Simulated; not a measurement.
Predict the output of the script below (unnamed code through its Python package).

`md_ch5alo2.py`
```python
'''A short Born-Oppenheimer trajectory of CH5AlO2.'''

import dft as az
from ase import Atoms
import numpy as np

atoms = Atoms(['O', 'C', 'O', 'Al', 'H', 'H', 'H', 'H', 'H'], positions=[
    [-0.3046, 0.148, -1.5591],
    [0.5603, 0.5749, -0.5833],
    [0.9387, -0.5419, 0.1489],
    [-0.2891, -1.072, 1.336],
    [-0.6011, 1.0166, -2.0703],
    [0.1371, 1.3942, 0.0664],
    [1.4913, 1.0077, -1.0702],
    [-1.425, -2.1216, 0.8599],
    [-0.419, -0.4522, 2.8547],
])
ch5alo2 = az.Crystal.molecule_from_ase(atoms)

model = (
    ch5alo2.calculation()
    .basis(gaussian='def2-SVP')
    .functional('pbe0')
    .md('nvt_nose_hoover', timestep=1.0, steps=30, temperature=200, initial_velocities='maxwell_boltzmann', seed=13, thermostat_time=50)
)
frames = []
model.session().plan().execute(on_event=lambda e: frames.append(e['data']) if e['event'] == 'md_step' else None)
print('t (fs)   E_pot (eV)      E_kin (eV)   T (K)   d(0-1) (A)')
for f in frames[::3]:
    xyz = np.array(f['positions_ang'])
    print(f'{f["time_fs"]:6.2f} {f["lagrangian_ev"]:14.5f} {f["e_kin_ev"]:10.5f} {f["temperature_k"]:8.1f} {np.linalg.norm(xyz[0] - xyz[1]):9.4f}')
kept = np.array([f['conserved_ev'] for f in frames])
print(f'conserved energy moves by at most {1000 * np.ptp(kept):.3f} meV')
symbols = [site.symbol for site in ch5alo2.cartesian_sites]
with open('last_frame.xyz', 'w') as handle:
    handle.write(f'{len(symbols)}\nt = {frames[-1]["time_fs"]} fs\n')
    handle.writelines('{:2s} {:10.5f} {:10.5f} {:10.5f}\n'.format(s, *xyz) for s, xyz in zip(symbols, frames[-1]['positions_ang']))
```

```console
$ python md_ch5alo2.py
t (fs)   E_pot (eV)      E_kin (eV)   T (K)   d(0-1) (A)
  0.00   -11794.43236    0.18096    200.0    1.3720
  3.00   -11794.58574    0.31616    349.4    1.3973
  6.00   -11794.57642    0.30969    342.3    1.4239
  9.00   -11794.47288    0.21907    242.1    1.4378
 12.00   -11794.65878    0.38201    422.2    1.4444
 15.00   -11794.72673    0.44170    488.2    1.4378
 18.00   -11794.52468    0.25305    279.7    1.4207
 21.00   -11794.67043    0.37303    412.3    1.4059
 24.00   -11794.78548    0.46680    515.9    1.3909
 27.00   -11794.61106    0.29305    323.9    1.3850
 30.00   -11794.66715    0.33093    365.7    1.3923
conserved energy moves by at most 29.344 meV
```

It writes `last_frame.xyz`:
```text
9
t = 30.0 fs
O    -0.39588    0.20647   -1.49083
C     0.67103    0.54303   -0.66209
O     0.87617   -0.42786    0.27018
Al   -0.29770   -1.11827    1.29219
H    -0.12742    0.41000   -2.32184
H     0.47578    1.54336   -0.22793
H     1.53135    0.66296   -1.33478
H    -1.15576   -2.37286    0.93147
H    -0.18858   -0.51849    2.69635
```

Caveats:
- These settings explore the input space; basis and method may be short of convergence.
- The trajectory is only some femtoseconds long, so its temperature is not equilibrated; where the script doesn't relax first, it starts from a rough generated geometry.
- The temperature counts the internal degrees of freedom alone.
- With hydrogen a step over 0.5 fs is long.
- Hardware and time: 39 s on 1 thread of AMD EPYC 9R45 96-Core Processor (Zen 5) (shared host), peak memory 0.24 GiB.

(Lines on the test bed's own set-up are left out of the output.)
